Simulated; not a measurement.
# Nb: one candidate structure, part 2 of 2

Where does Nb go from the start given, dhcp type (P6_3/mmc, No. 194)?

DFT r2SCAN, scalar-relativistic, plane waves, PAW. The steps go on from the part before.

## Step 4: A loose first relaxation

input.yaml reads:

```yaml
crystal:
  lattice:
    - [2.8344337752, 0.0, 0.0]
    - [-1.4172168876, 2.4546916547, 0.0]
    - [0.0, 0.0, 10.6217390218]
  atoms:
    - { symbol: Nb, position: [0.0, 0.0, 0.0] }
    - { symbol: Nb, position: [0.0, 0.0, 0.5] }
    - { symbol: Nb, position: [0.3333333333, 0.6666666667, 0.75] }
    - { symbol: Nb, position: [0.6666666667, 0.3333333333, 0.25] }
basis:
  ecutwfc: 500
kpoints:
  mp_grid: { grid: [9, 9, 2] }
hamiltonian:
  xc: r2scan
scf:
  occupations: { method: gaussian, width: 0.1 }
  lower_state_search: "off"
output:
  forces: true
  stress: true
  eigenvalues: true
relax:
  adjacent_minimum: "off"
  f_tol: 0.04
  max_steps: 70
  cell: { stress_tol: 0.4 }
```

The program printed:

```text
Warning: RAYON_NUM_THREADS=1 ignored (pool sized by the plan → 1); use --threads N
Engine: dft, x86_64-unknown-linux-gnu
Pseudopotentials: kind: paw
Pseudopotential: Nb, paw, valence charge 13, recommended cutoff 500 eV (meta_gga), Nb.paw
Functional definition: r2SCAN
  parameter k0 = 0.174
  parameter k1 = 0.065
  parameter a1 = 4.9479
  exchange = r2scan_x(k0 = k0, k1 = k1, a1 = a1)
  correlation = r2scan_c
Crystal: 4 atoms, lattice volume = 73.902 Å³
Basis set: ecut = 500 eV, 1863 PW (Γ), exchange–correlation on 96×96×320 points (64 copies of the dense FFT grid, shifted against one another)
Bands: 32, of which v1, the nominal top of the filled ones, is band 26 counted from 1 (25 counted from 0)
Symmetry: 24 space group operations
Space group: P63/mmc (ITA 194), of the structure as read, at distance tolerance 4.2e-5 Å
k-points: 24 of 162
Non-local potential: Nb, projectors of the file, l = 0: 3, l = 1: 2, l = 2: 2, l = 3: 1
PAW form: soft (Blöchl's): semilocal exchange-correlation on the pseudo side does not see the compensation charge
PAW frozen core: Nb, regenerated for the run's functional (the file was generated under x = pbe(κ = 0.804, μ = 0.2195149727645171), c = pbe(β = 0.06672455060314922))
PAW one-centre angular grid: Nb, 590 points (default); XC on 160 Gauss nodes
Initial density: superposition of atomic densities (neutral atoms: chi_scale 0, normalization atom), corrected by the library's trained network
Initial wavefunctions: pseudopotential atomic-orbital guess
Functional: x = r2scan, c = r2scan; τ floored in thin density (d = 2e-4 eV/Å³)
SCF iter   1: F=-18253.325636 eV  HF=-18253.336445 eV  |F-HF|=1.08e-2  |Δ(HF+E_count)|=         —  Δρ=9.14e-3  dr2=4.20e-2  dr2_τ=4.61e-2  ethr=1.77e-3  ⟨swp⟩=4.3  Hψ=2942  notcnv=0
preconditioner: auto → Kerker (q_TF=auto, 2.573 Å⁻¹)  [metal: Δε(μ)=0.052 eV  Ē_g=3.682 eV  σ=0.100 eV  W_gap=0.28  n_scr=14 (ndim 8)  ℏωp=19.3 eV  f_vac=0.000  D(μ)=5.63/eV (n_scr^D=66)]
SCF iter   2: F=-18253.340309 eV  HF=-18253.342890 eV  |F-HF|=2.58e-3  |Δ(HF+E_count)|=   6.45e-3  Δρ=5.13e-3  dr2=1.06e-2  dr2_τ=1.10e-3  ethr=8.08e-5  ⟨swp⟩=2.4  Hψ=1469  notcnv=0
SCF iter   3: F=-18253.340209 eV  HF=-18253.342869 eV  |F-HF|=2.66e-3  |Δ(HF+E_count)|=   2.11e-5  Δρ=1.66e-3  dr2=3.76e-3  dr2_τ=4.96e-4  ethr=2.03e-5  ⟨swp⟩=3.0  Hψ=1473  notcnv=0
SCF iter   4: F=-18253.342862 eV  HF=-18253.342863 eV  |F-HF|=9.59e-7  |Δ(HF+E_count)|=   5.85e-6  Δρ=4.32e-4  dr2=1.32e-4  dr2_τ=6.42e-6  ethr=7.23e-6  ⟨swp⟩=1.8  Hψ=934  notcnv=0
SCF iter   5: F=-18253.342895 eV  HF=-18253.342893 eV  |F-HF|=2.16e-6  |Δ(HF+E_count)|=   2.95e-5  Δρ=9.58e-5  dr2=5.30e-6  dr2_τ=9.24e-7  ethr=2.53e-7  ⟨swp⟩=2.1  Hψ=1130  notcnv=0
SCF iter   6: F=-18253.342894 eV  HF=-18253.342894 eV  |F-HF|=2.26e-8  |Δ(HF+E_count)|=   1.55e-6  Δρ=1.60e-5  dr2=1.79e-7  dr2_τ=2.19e-8  ethr=1.02e-8  ⟨swp⟩=2.4  Hψ=1170  notcnv=0  defer=1
SCF iter   7: F=-18253.342894 eV  HF=-18253.342894 eV  |F-HF|=1.20e-9  |Δ(HF+E_count)|=   6.96e-8  Δρ=3.37e-6  dr2=8.00e-9  dr2_τ=3.26e-10  ethr=1.92e-10  ⟨swp⟩=5.5  Hψ=2493  notcnv=0
SCF 1 converged in 7 iterations: F = -18253.342894 eV  dr2 = 8.00e-9
relax step   1: F+E_penalty+E_count = -18253.34289450 eV  Δ(F+E_penalty+E_count) = +0.000e0 eV  max|allowed force component| = 4.626e-18 eV/Å  Δτ_max = 0.0000 Å  P = +0.698 GPa  Ω = 73.902 Å³  (7 SCF iters, dr2 threshold 1.00e-7 eV, accepted)
Crystal: 4 atoms, lattice volume = 74.642 Å³
Initial density: handed on by an earlier stage of this run
Initial wavefunctions: those handed on with the density
iter 1 solved again at ethr=1.13e-5 eV; its pass at ethr=3.10e-3 eV (dr2=5.86e-3 eV) is discarded
SCF iter   1: F=-18253.341230 eV  HF=-18253.326970 eV  |F-HF|=1.43e-2  |Δ(HF+E_count)|=         —  Δρ=2.47e-3  dr2=5.77e-3  dr2_τ=1.65e-2  ethr=1.13e-5  ⟨swp⟩=1.8  Hψ=4272  notcnv=0
preconditioner: auto → Kerker (q_TF=auto, 2.569 Å⁻¹)  [metal: Δε(μ)=0.033 eV  Ē_g=3.606 eV  σ=0.100 eV  W_gap=0.19  n_scr=14 (ndim 8)  ℏωp=19.2 eV  f_vac=0.000  D(μ)=6.56/eV (n_scr^D=78)]
SCF iter   2: F=-18253.344055 eV  HF=-18253.344293 eV  |F-HF|=2.38e-4  |Δ(HF+E_count)|=   1.73e-2  Δρ=1.04e-3  dr2=9.24e-4  dr2_τ=8.41e-5  ethr=1.11e-5  ⟨swp⟩=2.2  Hψ=1425  notcnv=0
SCF iter   3: F=-18253.344229 eV  HF=-18253.344270 eV  |F-HF|=4.10e-5  |Δ(HF+E_count)|=   2.33e-5  Δρ=4.23e-4  dr2=1.62e-4  dr2_τ=7.72e-6  ethr=1.78e-6  ⟨swp⟩=2.3  Hψ=1139  notcnv=0
SCF iter   4: F=-18253.344253 eV  HF=-18253.344254 eV  |F-HF|=9.70e-7  |Δ(HF+E_count)|=   1.61e-5  Δρ=1.27e-4  dr2=1.31e-5  dr2_τ=6.88e-7  ethr=3.12e-7  ⟨swp⟩=2.4  Hψ=1096  notcnv=0
SCF iter   5: F=-18253.344254 eV  HF=-18253.344254 eV  |F-HF|=1.09e-7  |Δ(HF+E_count)|=   6.06e-7  Δρ=3.38e-5  dr2=1.07e-6  dr2_τ=3.99e-8  ethr=2.52e-8  ⟨swp⟩=2.2  Hψ=1247  notcnv=0
SCF iter   6: F=-18253.344254 eV  HF=-18253.344254 eV  |F-HF|=2.69e-9  |Δ(HF+E_count)|=   3.00e-8  Δρ=8.80e-6  dr2=6.05e-8  dr2_τ=2.89e-9  ethr=7.69e-10  ⟨swp⟩=4.8  Hψ=2537  notcnv=0
SCF 2 converged in 6 iterations: F = -18253.344254 eV  dr2 = 6.05e-8
relax step   2: F+E_penalty+E_count = -18253.34425440 eV  Δ(F+E_penalty+E_count) = -1.360e-3 eV  max|allowed force component| = 6.361e-18 eV/Å  Δτ_max = 0.0000 Å  P = -0.923 GPa  Ω = 74.642 Å³  energy of the carried Pulay correction = -3.876e-4 eV  (6 SCF iters, dr2 threshold 4.00e-7 eV, accepted)
Crystal: 4 atoms, lattice volume = 74.032 Å³
iter 1 solved again at ethr=2.15e-8 eV; its pass at ethr=3.10e-3 eV (dr2=1.12e-5 eV) is discarded
SCF iter   1: F=-18253.345139 eV  HF=-18253.339049 eV  |F-HF|=6.09e-3  |Δ(HF+E_count)|=         —  Δρ=1.87e-4  dr2=1.25e-5  dr2_τ=3.68e-3  ethr=2.15e-8  ⟨swp⟩=3.0  Hψ=4664  notcnv=0
preconditioner: auto → Kerker (q_TF=auto, 2.572 Å⁻¹)  [metal: Δε(μ)=0.018 eV  Ē_g=3.636 eV  σ=0.100 eV  W_gap=0.10  n_scr=14 (ndim 8)  ℏωp=19.3 eV  f_vac=0.000  D(μ)=6.56/eV (n_scr^D=78)]
SCF iter   2: F=-18253.345396 eV  HF=-18253.345370 eV  |F-HF|=2.67e-5  |Δ(HF+E_count)|=   6.32e-3  Δρ=2.66e-4  dr2=2.38e-5  dr2_τ=2.86e-6  ethr=2.15e-8  ⟨swp⟩=3.5  Hψ=1834  notcnv=0
SCF iter   3: F=-18253.345400 eV  HF=-18253.345395 eV  |F-HF|=5.19e-6  |Δ(HF+E_count)|=   2.51e-5  Δρ=1.23e-4  dr2=5.50e-6  dr2_τ=7.40e-7  ethr=2.15e-8  ⟨swp⟩=3.0  Hψ=1450  notcnv=0
SCF iter   4: F=-18253.345401 eV  HF=-18253.345400 eV  |F-HF|=2.63e-7  |Δ(HF+E_count)|=   5.67e-6  Δρ=2.97e-5  dr2=4.06e-7  dr2_τ=4.37e-8  ethr=1.06e-8  ⟨swp⟩=2.8  Hψ=1418  notcnv=0
SCF iter   5: F=-18253.345401 eV  HF=-18253.345401 eV  |F-HF|=2.04e-9  |Δ(HF+E_count)|=   3.14e-7  Δρ=3.66e-6  dr2=6.70e-9  dr2_τ=1.11e-9  ethr=7.69e-10  ⟨swp⟩=4.5  Hψ=2458  notcnv=0
SCF 3 converged in 5 iterations: F = -18253.345401 eV  dr2 = 6.70e-9
relax step   3: F+E_penalty+E_count = -18253.34540074 eV  Δ(F+E_penalty+E_count) = -1.146e-3 eV  max|allowed force component| = 4.048e-18 eV/Å  Δτ_max = 0.0000 Å  P = +0.442 GPa  Ω = 74.032 Å³  energy of the carried Pulay correction = -2.847e-5 eV  (5 SCF iters, dr2 threshold 4.00e-7 eV, accepted)
Crystal: 4 atoms, lattice volume = 74.219 Å³
iter 1 solved again at ethr=5.05e-7 eV; its pass at ethr=3.10e-3 eV (dr2=2.62e-4 eV) is discarded
SCF iter   1: F=-18253.345647 eV  HF=-18253.344402 eV  |F-HF|=1.24e-3  |Δ(HF+E_count)|=         —  Δρ=6.42e-4  dr2=3.76e-4  dr2_τ=1.12e-3  ethr=5.05e-7  ⟨swp⟩=3.2  Hψ=4404  notcnv=0
preconditioner: auto → Kerker (q_TF=auto, 2.571 Å⁻¹)  [metal: Δε(μ)=0.016 eV  Ē_g=3.631 eV  σ=0.100 eV  W_gap=0.09  n_scr=14 (ndim 8)  ℏωp=19.3 eV  f_vac=0.000  D(μ)=6.41/eV (n_scr^D=78)]
SCF iter   2: F=-18253.345859 eV  HF=-18253.345868 eV  |F-HF|=9.13e-6  |Δ(HF+E_count)|=   1.47e-3  Δρ=3.13e-4  dr2=7.07e-5  dr2_τ=5.91e-6  ethr=5.05e-7  ⟨swp⟩=2.0  Hψ=1382  notcnv=0
SCF iter   3: F=-18253.345869 eV  HF=-18253.345871 eV  |F-HF|=2.29e-6  |Δ(HF+E_count)|=   3.37e-6  Δρ=1.22e-4  dr2=1.27e-5  dr2_τ=7.33e-7  ethr=1.36e-7  ⟨swp⟩=1.9  Hψ=955  notcnv=0
SCF iter   4: F=-18253.345871 eV  HF=-18253.345871 eV  |F-HF|=4.38e-8  |Δ(HF+E_count)|=   4.17e-7  Δρ=2.24e-5  dr2=2.97e-7  dr2_τ=2.11e-8  ethr=7.69e-10  ⟨swp⟩=3.4  Hψ=3399  notcnv=0
SCF 4 converged in 4 iterations: F = -18253.345871 eV  dr2 = 2.97e-7
relax step   4: F+E_penalty+E_count = -18253.34587064 eV  Δ(F+E_penalty+E_count) = -4.699e-4 eV  max|allowed force component| = 4.626e-18 eV/Å  Δτ_max = 0.0000 Å  P = -0.008 GPa  Ω = 74.219 Å³  energy of the carried Pulay correction = -1.506e-4 eV  (4 SCF iters, dr2 threshold 4.00e-7 eV, accepted)
Initial wavefunctions: pseudopotential atomic-orbital guess (no wavefunctions were taken with the density)
iter 1 solved again at ethr=3.45e-9 eV; its pass at ethr=3.10e-3 eV (dr2=1.80e-6 eV) is discarded
SCF iter   1: F=-18253.346029 eV  HF=-18253.346028 eV  |F-HF|=9.10e-7  |Δ(HF+E_count)|=         —  Δρ=4.42e-5  dr2=3.92e-7  dr2_τ=1.09e-6  ethr=3.45e-9  ⟨swp⟩=4.2  Hψ=5352  notcnv=0
preconditioner: auto → Kerker (q_TF=auto, 2.571 Å⁻¹)  [metal: Δε(μ)=0.009 eV  Ē_g=3.632 eV  σ=0.100 eV  W_gap=0.05  n_scr=14 (ndim 8)  ℏωp=19.3 eV  f_vac=0.000  D(μ)=6.42/eV (n_scr^D=78)]
SCF iter   2: F=-18253.346028 eV  HF=-18253.346028 eV  |F-HF|=2.62e-7  |Δ(HF+E_count)|=   5.54e-8  Δρ=2.48e-5  dr2=1.54e-7  dr2_τ=7.03e-8  ethr=7.53e-10  ⟨swp⟩=1.0  Hψ=768  notcnv=0
SCF iter   3: F=-18253.346028 eV  HF=-18253.346028 eV  |F-HF|=2.96e-9  |Δ(HF+E_count)|=   2.79e-7  Δρ=3.07e-6  dr2=6.56e-9  dr2_τ=6.17e-10  ethr=2.96e-10  ⟨swp⟩=3.0  Hψ=1435  notcnv=0
SCF iter   4: F=-18253.346028 eV  HF=-18253.346028 eV  |F-HF|=1.31e-10  |Δ(HF+E_count)|=   3.31e-9  Δρ=1.12e-6  dr2=6.75e-10  dr2_τ=2.03e-10  ethr=4.92e-12  ⟨swp⟩=4.7  Hψ=2595  notcnv=0
SCF 5 converged in 4 iterations: F = -18253.346028 eV  dr2 = 6.75e-10
relax step   5: F+E_penalty+E_count = -18253.34602829 eV  Δ(F+E_penalty+E_count) = -1.576e-4 eV  max|allowed force component| = 4.626e-18 eV/Å  Δτ_max = 0.0000 Å  P = -0.006 GPa  Ω = 74.219 Å³  stress off target by 1.96e-2 GPa  SCF on the basis re-selected at this cell (its energy is not comparable with the rows above)  (4 SCF iters)
basis re-selected at this cell: Δ(F+E_penalty+E_count) = -1.576e-4 eV, ΔP = +0.002 GPa vs the last step (what re-selecting the basis moved, of the pressure what is left beyond the Pulay correction that the steps carried, after the strain that the cell walked since its last selection, with what the two solves' SCF thresholds leave and, on support functions, any second-order correction that the steps lacked; it is no measure of the basis error at this ecutwfc). This SCF's stress stands 1.96e-2 GPa from its target on what of the cell is left free (relax.cell.stress_tol is 4.00e-1 GPa) and its largest allowed force component is 4.63e-18 eV/Å (relax.f_tol is 4.00e-2 eV/Å): within both
SCF converged after 4 iterations
Free energy (F): -18253.346028 eV
Harris-Foulkes:  -18253.346028 eV  (|F-HF|=1.31e-10)
Internal energy: -18253.313936 eV  (E = F + TS)
E sigma→0 (E₀):  -18253.329982 eV
Entropy (-TS):   -0.032092 eV (-8.023 meV/atom)
Fermi energy:    17.540282 eV
--- Per-component energies (eV) ---
  E_band       = -344.135209
  E_kinetic    = 1575.258297
  E_local      = -2863.320851  (includes V_loc(G=0)·N_el)
  E_nonlocal   = 478.457546
  E_hartree    = 892.447863
  E_xc         = -677.871657
  E_vxc        = -945.866708  (∫ρ·V_xc dr)
  E_paw        = -12361.044176  (= ΣΔE_a)
  E_vpaw       = -433.166208  (= ΣTr[D̂ρ^β])
  E_aug_tail   = 0.000016  (compensation charges beyond the density's cutoff)
  E_vtau       = 59.606966  (kinetic-family band-sum trace: ∫τ·v_τ [+ j·A + Jᵃ·Aᵃ] dr)
  E_ewald      = -5296.471251
  E_core_change = -0.769723  (= ΣΔE_core)
  E_smearing   = -0.032092  (= −TS)
  E_closure    = -0.000000  (closes the sum)
  Σ components = -18253.346028   (vs F -18253.346028, Δ=0.00e0)
--- Forces (eV/Å), atoms counted from 1 ---
  atom   1  Nb    -0.00000000     0.00000000     0.00000000
  atom   2  Nb    -0.00000000     0.00000000    -0.00000000
  atom   3  Nb     0.00000000     0.00000000     0.00000000
  atom   4  Nb     0.00000000    -0.00000000     0.00000000
  max |Σ_I F_I| component: 1.05e-30 eV/Å
--- Stress (GPa, compression-positive) ---
       -0.018512       0.000000       0.000000
       -0.000000      -0.018512      -0.000000
        0.000000      -0.000000       0.019638
  P = ⅓ Tr σ = -0.0058 GPa (-0.058 kbar)
--- Band table (eV; the first three rows and the last of 24) ---
  k-point 0: bands = ["-39.0426", "-38.9957", "-38.9515", "-38.9037", "-14.8168", "-14.3733", "-14.3207", "-13.8493", "-13.5805", "-13.5805", "-13.5532", "-13.5532", "-13.5216", "-13.5216", "-13.4940", "-13.4940", "10.9568", "12.5790", "12.5850", "13.3782", "16.0680", "16.0688", "16.3639", "17.7030", "17.8575", "17.8575", "17.9790", "17.9790", "18.1343", "18.1343", "18.2709", "18.2709"]
  k-point 1: bands = ["-39.0249", "-39.0249", "-38.9219", "-38.9219", "-14.6824", "-14.6824", "-13.9978", "-13.9978", "-13.5699", "-13.5699", "-13.5699", "-13.5699", "-13.5048", "-13.5048", "-13.5048", "-13.5048", "11.4520", "11.4520", "13.2859", "13.2859", "16.1876", "16.1876", "16.8818", "16.8818", "17.9279", "17.9279", "17.9279", "17.9279", "18.1851", "18.1851", "18.1851", "18.1851"]
  k-point 2: bands = ["-39.0119", "-38.9683", "-38.9240", "-38.8795", "-14.7649", "-14.3563", "-14.3051", "-13.8491", "-13.7592", "-13.7194", "-13.6934", "-13.6719", "-13.6259", "-13.5929", "-13.5613", "-13.5279", "11.4214", "13.0156", "13.0197", "13.8548", "15.9522", "16.0128", "16.5930", "16.9645", "17.3675", "17.6172", "17.7324", "17.9997", "18.2877", "18.3829", "18.5721", "18.6920"]
  k-point 23: bands = ["-38.7255", "-38.7255", "-38.6807", "-38.6807", "-14.6605", "-14.6605", "-14.5958", "-14.5958", "-14.5674", "-14.5674", "-14.4879", "-14.4879", "-14.0441", "-14.0441", "-13.9962", "-13.9962", "14.9152", "14.9152", "15.6322", "15.6322", "15.9027", "15.9027", "15.9326", "15.9326", "16.9614", "16.9614", "16.9906", "16.9906", "18.6100", "18.6100", "19.4141", "19.4141"]
--- Relaxed structure (4 steps of the walk, 4 accepted, 1 SCFs on fresh bases) ---
  F+E_penalty+E_count = -18253.34602829 eV   max|allowed force component| = 4.626e-18 eV/Å   (the final SCF, on the basis selected at the relaxed cell)
  cell:  # Å, volume = 74.2193 Å³
    - [2.849665758877999, -1.1100414983272608e-32, 5.489280857225169e-20]
    - [-1.4248328794389995, 2.467882939483008, -2.744640428612596e-20]
    - [2.0570496016726504e-19, -4.874721585303717e-34, 10.553541830158952]
  atoms:
    - { symbol: Nb, position: [-1.9026964139031798e-34, 4.41332658483052e-35, -1.510997038270969e-36] }
    - { symbol: Nb, position: [-1.4444474582904269e-34, 6.374805066977428e-35, 0.5] }
    - { symbol: Nb, position: [0.33333333333333326, 0.6666666666666666, 0.7500000000000001] }
    - { symbol: Nb, position: [0.6666666666666667, 0.3333333333333333, 0.25] }
```

Wall time 23 s (1 thread of an x86-64 CPU, shared host); peak memory 0.69 GiB.

Step by step:

| step | E - E(step 1) (eV/cell) | largest force component (eV/Å) | pressure (GPa) | volume (Å³) |
| --- | --- | --- | --- | --- |
| 1 | 0.0000 | 0.0000 | 0.70 | 73.90 |
| 2 | -0.0014 | 0.0000 | -0.92 | 74.64 |
| 3 | -0.0025 | 0.0000 | 0.44 | 74.03 |
| 4 | -0.0030 | 0.0000 | -0.01 | 74.22 |
| 5 | -0.0031 | 0.0000 | -0.01 | 74.22 |

Step 1 is the start. Step 5 repeats the geometry before it on a plane-wave basis chosen anew for that cell, so its energy need not be comparable with the rows above.

|  | before | after | change |
| --- | --- | --- | --- |
| a (Å) | 2.834 | 2.850 | +0.5 % |
| b (Å) | 2.834 | 2.850 | +0.5 % |
| c (Å) | 10.622 | 10.554 | -0.6 % |
| volume (Å³/atom) | 18.48 | 18.55 | +0.4 % |
| shortest distance (Å) | 2.834 | 2.850 | +0.5 % |
| space group (0.01 Å) | P6_3/mmc | P6_3/mmc | same |

The run keeps the 24 symmetry operations of the start, so it could not have lowered the symmetry.

## Step 5: Full relaxation

input.yaml reads:

```yaml
crystal:
  lattice:
    - [2.8496657589, 0.0, 0.0]
    - [-1.4248328794, 2.4678829395, 0.0]
    - [0.0, 0.0, 10.5535418302]
  atoms:
    - { symbol: Nb, position: [0.0, 0.0, 0.0] }
    - { symbol: Nb, position: [0.0, 0.0, 0.5] }
    - { symbol: Nb, position: [0.3333333333, 0.6666666667, 0.75] }
    - { symbol: Nb, position: [0.6666666667, 0.3333333333, 0.25] }
basis:
  ecutwfc: 500
kpoints:
  mp_grid: { grid: [18, 18, 6] }
hamiltonian:
  xc: r2scan
scf:
  occupations: { method: gaussian, width: 0.1 }
output:
  forces: true
  stress: true
  eigenvalues: true
relax:
  adjacent_minimum: "off"
  f_tol: 0.01
  max_steps: 80
  cell: { stress_tol: 0.05 }
```

The program printed (excerpt; [...] marks lines left out):

```text
Warning: RAYON_NUM_THREADS=1 ignored (pool sized by the plan → 1); use --threads N
[...]
[... 3 set-up lines as earlier in the session ...]
[...]
Crystal: 4 atoms, lattice volume = 74.219 Å³
Basis set: ecut = 500 eV, 1863 PW (Γ), exchange–correlation on 96×96×320 points (64 copies of the dense FFT grid, shifted against one another)
Bands: 32, of which v1, the nominal top of the filled ones, is band 26 counted from 1 (25 counted from 0)
[... 2 set-up lines as earlier in the session ...]
k-points: 148 of 1944
[...]
SCF iter   1: F=—  HF=-18253.332558 eV  |F-HF|=—  |Δ(HF+E_count)|=         —  Δρ=9.07e-3  dr2=4.19e-2  dr2_τ=4.59e-2  ethr=1.77e-3  ⟨swp⟩=4.2  Hψ=17448  notcnv=0
[...]
--- Stress (GPa, compression-positive) ---
       -0.011948       0.000000       0.000000
       -0.000000      -0.011948       0.000000
        0.000000       0.000000       0.017451
  P = ⅓ Tr σ = -0.0021 GPa (-0.021 kbar)
--- Band table (eV; the first three rows and the last of 148) ---
[...]
--- Relaxed structure (3 steps of the walk, 2 accepted, 1 SCFs on fresh bases) ---
  F+E_penalty+E_count = -18253.34059762 eV   max|allowed force component| = 4.163e-17 eV/Å   (the final SCF, on the basis selected at the relaxed cell)
  cell:  # Å, volume = 74.2224 Å³
    - [2.855445429356159, -2.8925896576267843e-11, 0.0]
    - [-1.4277227146530287, 2.4728882809570605, 0.0]
    - [0.0, 0.0, 10.511308665575736]
  atoms:
    - { symbol: Nb, position: [3.015598064586472e-36, -3.0484281583749336e-37, 4.9424736737409734e-36] }
    - { symbol: Nb, position: [-1.0051993548621552e-36, 1.0161427194583498e-37, 0.49999999999999994] }
    - { symbol: Nb, position: [0.33333333333333337, 0.6666666666666666, 0.7499999999999999] }
    - { symbol: Nb, position: [0.6666666666666667, 0.33333333333333326, 0.24999999999999997] }
```

Run time: 95 s. Hardware: 1 thread of an x86-64 CPU, shared host; peak memory 0.92 GiB.

The steps of the relaxation:

```
step  energy from step 1 (eV/cell)  largest force component (eV/Å)  pressure (GPa)  volume (Å³)
   1                        0.0000                          0.0000            0.05        74.22
   2                        0.0006                          0.0000            0.62        73.93
   3                       -0.0009                          0.0000            0.00        74.22
   4                       -0.0009                          0.0000            0.00        74.22
```

Step 1 is the start. Step 4 repeats the geometry before it on a plane-wave basis chosen anew for that cell, so its energy need not be comparable with the rows above.

|  | before | after | change |
| --- | --- | --- | --- |
| a (Å) | 2.850 | 2.855 | +0.2 % |
| b (Å) | 2.850 | 2.855 | +0.2 % |
| c (Å) | 10.554 | 10.511 | -0.4 % |
| volume (Å³/atom) | 18.55 | 18.56 | 0.0 % |
| shortest distance (Å) | 2.850 | 2.855 | +0.2 % |
| space group (0.01 Å) | P6_3/mmc | P6_3/mmc | same |

The run keeps the 24 symmetry operations of the start, so it could not have lowered the symmetry.

## Step 6: Results

The summary covers parts 1 to 2. Changes of volume or cell count from the first structure of part 1.

```
       quantity                                                                        value
           cell  a = 2.855 Å, b = 2.855 Å, c = 10.511 Å, α = 90.00°, β = 90.00°, γ = 120.00°
    space group                                                           P6_3/mmc (No. 194)
         volume                                                                18.56 Å³/atom
gap on the mesh                                                                 none (metal)
```

In words: The space group stayed P6_3/mmc, and from the first guess the volume went from 19.54 to 18.56 Å³/atom.
